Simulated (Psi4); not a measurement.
# U-wB97X-V/def2-SVPD (core potential) run of SnH2ClO (SMILES [OH][SnH][Cl]), part 2 of 2

Psi4 1.11. The steps go on from the part before.

### Step 3. The distorted shape, same level

Input file clh2osn.inp:

```
memory 1600 MB

molecule system {
  0 2
  O     -2.97894726    -2.35871646    -1.63500994
  Sn     0.72926232    -2.26593091    -1.51860281
  Cl     1.83399621    -4.82934440     1.94205264
  H     -3.67757900    -3.98425888    -1.22097095
  H      1.97419688     3.33763428    -0.12434398
  units bohr
  symmetry c1
  no_reorient
  no_com
}

set {
  basis def2-SVPD
  reference uks
  puream true
  e_convergence 1e-09
  d_convergence 1e-08
  scf_type pk
  dft_radial_points 99
  dft_spherical_points 590
  maxiter 200
}

energy("wb97x-v")
print_variables()
```

On the command line:

```console
$ psi4 clh2osn.inp clh2osn.out -n 1
```

clh2osn.out:

```text
Psi4 1.11 release

   => Loading Basis Set <=

    Name: DEF2-SVPD
    Role: ORBITAL
    Keyword: BASIS

    !!!  WARNING: ECP capability is in beta. Please check occupations closely.  !!!

         ---------------------------------------------------------
                                   SCF
                              UKS Reference
                        1 Threads,   1525 MiB Core
         ---------------------------------------------------------

  ==> Geometry <==

    Molecular point group: c1
    Full point group: C1

    Geometry (in Bohr), charge = 0, multiplicity = 2:

       Center              X                  Y                   Z               Mass
    ------------   -----------------  -----------------  -----------------  -----------------
         O           -2.978947260000    -2.358716460000    -1.635009940000    15.994914619570
         SN           0.729262320000    -2.265930910000    -1.518602810000   119.902201630000
         CL           1.833996210000    -4.829344400000     1.942052640000    34.968852682000
         H           -3.677579000000    -3.984258880000    -1.220970950000     1.007825032230
         H            1.974196880000     3.337634280000    -0.124343980000     1.007825032230

  Running in c1 symmetry.

  Rotational constants: A =      0.08930  B =      0.03250  C =      0.02792 [cm^-1]
  Rotational constants: A =   2677.29476  B =    974.47519  C =    837.14202 [MHz]
  Nuclear repulsion =  171.097341078084838

  Charge       = 0
  Multiplicity = 2
  Electrons    = 49
  Nalpha       = 25
  Nbeta        = 24

  ==> Algorithm <==

  SCF Algorithm Type is PK.
  DIIS enabled.
  MOM disabled.
  Fractional occupation disabled.
  Guess Type is SAD.
  Energy threshold   = 1.00e-09
  Density threshold  = 1.00e-08
  Integral threshold = 1.00e-12

  ==> Primary Basis <==

  Basis Set: DEF2-SVPD
    Blend: DEF2-SVPD
    Number of shells: 40
    Number of basis functions: 98
    Number of Cartesian functions: 105
    Spherical Harmonics?: true
    Max angular momentum: 2

  Core potential: DEF2-SVPD
    Number of shells: 4
    Number of ECP primitives: 18
    Number of ECP core electrons: 28
    Max angular momentum: 3

  ==> DFT Potential <==

   => LibXC <=

    Version 7.1.2

   => Composite Functional: WB97X-V <=

    wB97X-V Hyb-GGA Exchange-Correlation Functional

    Deriv               =              1
    GGA                 =           TRUE
    Meta                =          FALSE

    Exchange Hybrid     =           TRUE
    MP2 Hybrid          =          FALSE

   => Exchange-Correlation Functionals <=

    1.0000   wB97X-V range-separated functional

   => Exact (HF) Exchange <=

    0.8330            HF,LR [omega = 0.3000]
    0.1670               HF

   => LibXC Density Thresholds  <==

    XC_HYB_GGA_XC_WB97X_V:  1.00E-14

   => VV10 Non-Local Parameters <=

    VV10 B              =     6.0000E+00
    VV10 C              =     1.0000E-02

   => Molecular Quadrature <=

    Radial Scheme          =       TREUTLER
    Pruning Scheme         =           NONE
    Nuclear Scheme         =       TREUTLER

    Blocking Scheme        =         OCTREE
    BS radius alpha        =              1
    Pruning alpha          =              1
    Radial Points          =             99
    Spherical Points       =            590
    Total Points           =         281713
    Total Blocks           =           2125
    Max Points             =            256
    Max Functions          =             96
    Weights Tolerance      =       1.00E-15

  ==> Integral Setup <==

  Using in-core PK algorithm.
   Calculation information:
      Number of atoms:                   5
      Number of AO shells:              40
      Number of primitives:             73
      Number of atomic orbitals:       105
      Number of basis functions:        98

      Integral cutoff                 1.00e-12
      Number of threads:                 1

  Performing in-core PK
  Using 35305578 doubles for integral storage.
  We computed 311510 shell quartets total.
  Whereas there are 336610 unique shell quartets.

  Computing range-separated integrals for PK
  We computed 311510 wK shell quartets total.
  Whereas there are 336610 wK unique shell quartets.

  ==> DiskJK: Disk-Based J/K Matrices <==

    J tasked:                  Yes
    K tasked:                  Yes
    wK tasked:                 Yes
    Omega:               3.000E-01
    Memory [MiB]:              703
    Schwarz Cutoff:          1E-12

  Cached 50.0% of DFT collocation blocks in 0.312 [GiB].

  Minimum eigenvalue in the overlap matrix is 7.7451203595E-04.
  Reciprocal condition number of the overlap matrix is 1.2723171891E-04.
    Using symmetric orthogonalization.

  ==> Pre-Iterations <==

  SCF Guess: Superposition of Atomic Densities via on-the-fly atomic UHF (no occupation information).

   -------------------------
    Irrep   Nso     Nmo
   -------------------------
     A         98      98
   -------------------------
    Total      98      98
   -------------------------

  ==> Iterations <==

                        Total Energy        Delta E     RMS |[F,P]|

   @UKS iter SAD:  -748.90365240791357   -7.48904e+02   0.00000e+00
   @UKS iter   1:  -750.22890802172617   -1.32526e+00   8.28906e-03 DIIS/ADIIS
   @UKS iter   2:  -749.58819212255844    6.40716e-01   1.37546e-02 DIIS/ADIIS
   @UKS iter   3:  -750.56204803734181   -9.73856e-01   2.12134e-03 DIIS/ADIIS
   @UKS iter   4:  -750.59005872277646   -2.80107e-02   5.09483e-04 DIIS/ADIIS
   @UKS iter   5:  -750.59495520072403   -4.89648e-03   1.82033e-04 DIIS/ADIIS
   @UKS iter   6:  -750.59605159789737   -1.09640e-03   6.62225e-05 DIIS
   @UKS iter   7:  -750.59620464809234   -1.53050e-04   2.98305e-05 DIIS
   @UKS iter   8:  -750.59623878385423   -3.41358e-05   1.55940e-05 DIIS
   @UKS iter   9:  -750.59625153039087   -1.27465e-05   8.88435e-06 DIIS
   @UKS iter  10:  -750.59625664681141   -5.11642e-06   5.21572e-06 DIIS
   @UKS iter  11:  -750.59625850132045   -1.85451e-06   2.28109e-06 DIIS
   @UKS iter  12:  -750.59625885830974   -3.56989e-07   6.78029e-07 DIIS
   @UKS iter  13:  -750.59625887835853   -2.00488e-08   2.08917e-07 DIIS
   @UKS iter  14:  -750.59625887956395   -1.20542e-09   8.91729e-08 DIIS
   @UKS iter  15:  -750.59625887979894   -2.34991e-10   2.93620e-08 DIIS
   @UKS iter  16:  -750.59625887982611   -2.71712e-11   1.17326e-08 DIIS
   @UKS iter  17:  -750.59625887983032   -4.20641e-12   6.98891e-09 DIIS
  Energy and wave function converged.

  ==> Post-Iterations <==

   Electrons on quadrature grid:
      Nalpha   =   24.9999996906 ; deviation = -3.094e-07
      Nbeta    =   24.0000001595 ; deviation = 1.595e-07
      Ntotal   =   48.9999998501 ; deviation = -1.499e-07

   @Spin Contamination Metric:   5.491193572E-03
   @S^2 Expected:                7.500000000E-01
   @S^2 Observed:                7.554911936E-01
   @S   Expected:                5.000000000E-01
   @S   Observed:                5.000000000E-01

    Orbital Energies [Eh]
    ---------------------

    Alpha Occupied:

       1A   -101.482201     2A    -19.230137     3A     -9.544571
       4A     -7.302880     5A     -7.299153     6A     -7.298078
       7A     -5.243712     8A     -3.596083     9A     -3.590124
      10A     -3.585444    11A     -1.190047    12A     -1.179508
      13A     -1.176518    14A     -1.172641    15A     -1.167901
      16A     -1.080351    17A     -0.923729    18A     -0.632998
      19A     -0.547356    20A     -0.462349    21A     -0.452024
      22A     -0.447037    23A     -0.424515    24A     -0.416301
      25A     -0.359209

    Alpha Virtual:

      26A     -0.019314    27A      0.050057    28A      0.050993
      29A      0.072311    30A      0.121110    31A      0.126053
      32A      0.144696    33A      0.148374    34A      0.153543
      35A      0.163094    36A      0.175070    37A      0.182893
      38A      0.202939    39A      0.212650    40A      0.227834
      41A      0.239895    42A      0.245184    43A      0.258063
      44A      0.279328    45A      0.292810    46A      0.321929
      47A      0.330582    48A      0.364967    49A      0.372633
      50A      0.377553    51A      0.379524    52A      0.401483
      53A      0.409059    54A      0.425428    55A      0.453208
      56A      0.463931    57A      0.508266    58A      0.550202
      59A      0.561380    60A      0.579254    61A      0.595677
      62A      0.629375    63A      0.672682    64A      0.703216
      65A      0.733215    66A      0.764384    67A      0.777977
      68A      0.820844    69A      0.848705    70A      0.935554
      71A      1.086116    72A      1.103048    73A      1.123968
      74A      1.126206    75A      1.141452    76A      1.176090
      77A      1.198451    78A      1.212078    79A      1.309154
      80A      1.456693    81A      1.516389    82A      1.688070
      83A      1.690638    84A      1.710298    85A      1.717803
      86A      1.763956    87A      1.885325    88A      2.031893
      89A      2.407187    90A      2.948891    91A      2.969887
      92A      3.132183    93A      3.138958    94A      3.974469
      95A     14.818547    96A     15.322163    97A     15.846244
      98A     52.395688

    Beta Occupied:

       1A   -101.482135     2A    -19.229834     3A     -9.544511
       4A     -7.302721     5A     -7.299074     6A     -7.298026
       7A     -5.243573     8A     -3.595978     9A     -3.590019
      10A     -3.585304    11A     -1.189757    12A     -1.179338
      13A     -1.176350    14A     -1.172456    15A     -1.167703
      16A     -1.079660    17A     -0.923271    18A     -0.632279
      19A     -0.546045    20A     -0.458165    21A     -0.445843
      22A     -0.425496    23A     -0.416273    24A     -0.365939

    Beta Virtual:

      25A     -0.049995    26A      0.021747    27A      0.050628
      28A      0.053821    29A      0.082280    30A      0.122041
      31A      0.128839    32A      0.145111    33A      0.151740
      34A      0.155657    35A      0.169555    36A      0.179494
      37A      0.183785    38A      0.205641    39A      0.215803
      40A      0.229102    41A      0.252075    42A      0.259772
      43A      0.287781    44A      0.296508    45A      0.307977
      46A      0.324497    47A      0.334753    48A      0.366978
      49A      0.375055    50A      0.379932    51A      0.382301
      52A      0.404167    53A      0.416086    54A      0.433614
      55A      0.453916    56A      0.485406    57A      0.510038
      58A      0.554846    59A      0.562196    60A      0.580453
      61A      0.602601    62A      0.629423    63A      0.687679
      64A      0.707656    65A      0.734054    66A      0.766009
      67A      0.779049    68A      0.844683    69A      0.917651
      70A      1.006311    71A      1.086684    72A      1.104267
      73A      1.124176    74A      1.126966    75A      1.141856
      76A      1.179711    77A      1.199679    78A      1.218472
      79A      1.310142    80A      1.457767    81A      1.517093
      82A      1.716450    83A      1.759311    84A      1.816509
      85A      1.820293    86A      1.884171    87A      1.897012
      88A      2.032247    89A      2.407375    90A      2.949850
      91A      2.970888    92A      3.132988    93A      3.139166
      94A      3.974708    95A     14.818888    96A     15.322273
      97A     15.846388    98A     52.395796

    Final Occupation by Irrep:
              A
    DOCC [    24 ]
    SOCC [     1 ]
    NA   [    25 ]
    NB   [    24 ]

  @UKS Final Energy:  -750.59625887983032

   => Energetics <=

    Nuclear Repulsion Energy =            171.0973410780848383
    One-Electron Energy =               -1457.5477630335624326
    Two-Electron Energy =                 575.9009554338315411
    DFT Exchange-Correlation Energy =     -40.2420001369081888
    Empirical Dispersion Energy =           0.0000000000000000
    VV10 Nonlocal Energy =                  0.1952077787240173
    Total Energy =                       -750.5962588798303159

  UHF NO Occupations:
  HONO-2 :   23  A 1.9999849
  HONO-1 :   24  A 1.9972794
  HONO-0 :   25  A 1.0000000
  LUNO+0 :   26  A 0.0027206
  LUNO+1 :   27  A 0.0000151
  LUNO+2 :   28  A 0.0000097
  LUNO+3 :   29  A 0.0000024

Computation Completed

Properties will be evaluated at   0.000000,   0.000000,   0.000000 [a0]

Properties computed using the SCF density matrix

 Multipole Moments:

 ------------------------------------------------------------------------------------
     Multipole            Electronic (a.u.)      Nuclear  (a.u.)        Total (a.u.)
 ------------------------------------------------------------------------------------

 L = 1.  Multiply by 2.5417464519 to convert [e a0] to [Debye]
 Dipole X            :        -21.5082101           21.6867464            0.1785363
 Dipole Y            :        151.6399621         -151.4656911            0.1742710
 Dipole Z            :         14.1261400          -14.8197614           -0.6936214
 Magnitude           :                                                    0.7371271

 ------------------------------------------------------------------------------------

	total time  =         75 seconds =       1.25 minutes

  Variable Map:
  ----------------------------------------------------------------------------
  "CURRENT ENERGY"              =>    -750.596258879830
  "CURRENT REFERENCE ENERGY"    =>    -750.596258879830
  "DD SOLVATION ENERGY"         =>       0.000000000000
  "DFT FUNCTIONAL TOTAL ENERGY" =>    -750.596258879830
  "DFT TOTAL ENERGY"            =>    -750.596258879830
  "DFT VV10 ENERGY"             =>       0.195207778724
  "DFT XC ENERGY"               =>     -40.242000136908
  "GRID ELECTRONS ALPHA"        =>      24.999999690564
  "GRID ELECTRONS BETA"         =>      24.000000159493
  "GRID ELECTRONS TOTAL"        =>      48.999999850057
  "NUCLEAR REPULSION ENERGY"    =>     171.097341078085
  "ONE-ELECTRON ENERGY"         =>   -1457.547763033562
  "PCM POLARIZATION ENERGY"     =>       0.000000000000
  "PE ENERGY"                   =>       0.000000000000
  "SCF ITERATION ENERGY"        =>    -750.596258879830
  "SCF ITERATIONS"              =>      17.000000000000
  "SCF TOTAL ENERGY"            =>    -750.596258879830
  "TWO-ELECTRON ENERGY"         =>     575.900955433832
  "XC GRID RADIAL POINTS"       =>      99.000000000000
  "XC GRID SPHERICAL POINTS"    =>     590.000000000000
  "XC GRID TOTAL POINTS"        =>  281713.000000000000

  Array Variable Map:
  ----------------------------------------------------------------------------
  "CURRENT DIPOLE"              =>       0.178536320508 ... -0.693621435563 1 by 3
  "SCF DIPOLE"                  =>       0.178536320508 ... -0.693621435563 1 by 3
  "SCF TOTAL ENERGIES"          =>    -748.903652407914 ... -750.596258879830 1 by 18

    Psi4 run time: 0:01:14.81
```

Wall time 76 s (1 thread of Intel Xeon Platinum 8488C (Sapphire Rapids), shared host); peak memory 0.81 GiB.

### Step 4. Summary of results

This closing draws on all 2 parts.

Level: U-wB97X-V/def2-SVPD (core potential).

| quantity | value |
| --- | --- |
| first shape: total energy | -750.64212 Eh |
| first shape: dipole moment | 1.91 D |
| first shape: HOMO energy (highest over α and β) | -9.04 eV |
| first shape: LUMO energy (lowest over α and β) | -2.15 eV |
| first shape: ⟨S²⟩ | 0.756 |
| distorted shape: total energy | -750.59626 Eh |
| distorted shape: dipole moment | 1.87 D |
| distorted shape: HOMO energy (highest over α and β) | -9.77 eV |
| distorted shape: LUMO energy (lowest over α and β) | -1.36 eV |
| distorted shape: ⟨S²⟩ | 0.755 |
| energy change with the Sn2–H5 bond stretched from 1.737 to 3.126 Å | 1.248 eV |

What this shows: With the Sn2–H5 bond stretched from 1.737 to 3.126 Å the energy rises by 1.25 eV (29 kcal/mol). The first shape isn't relaxed at this level, so the change isn't measured from a minimum.
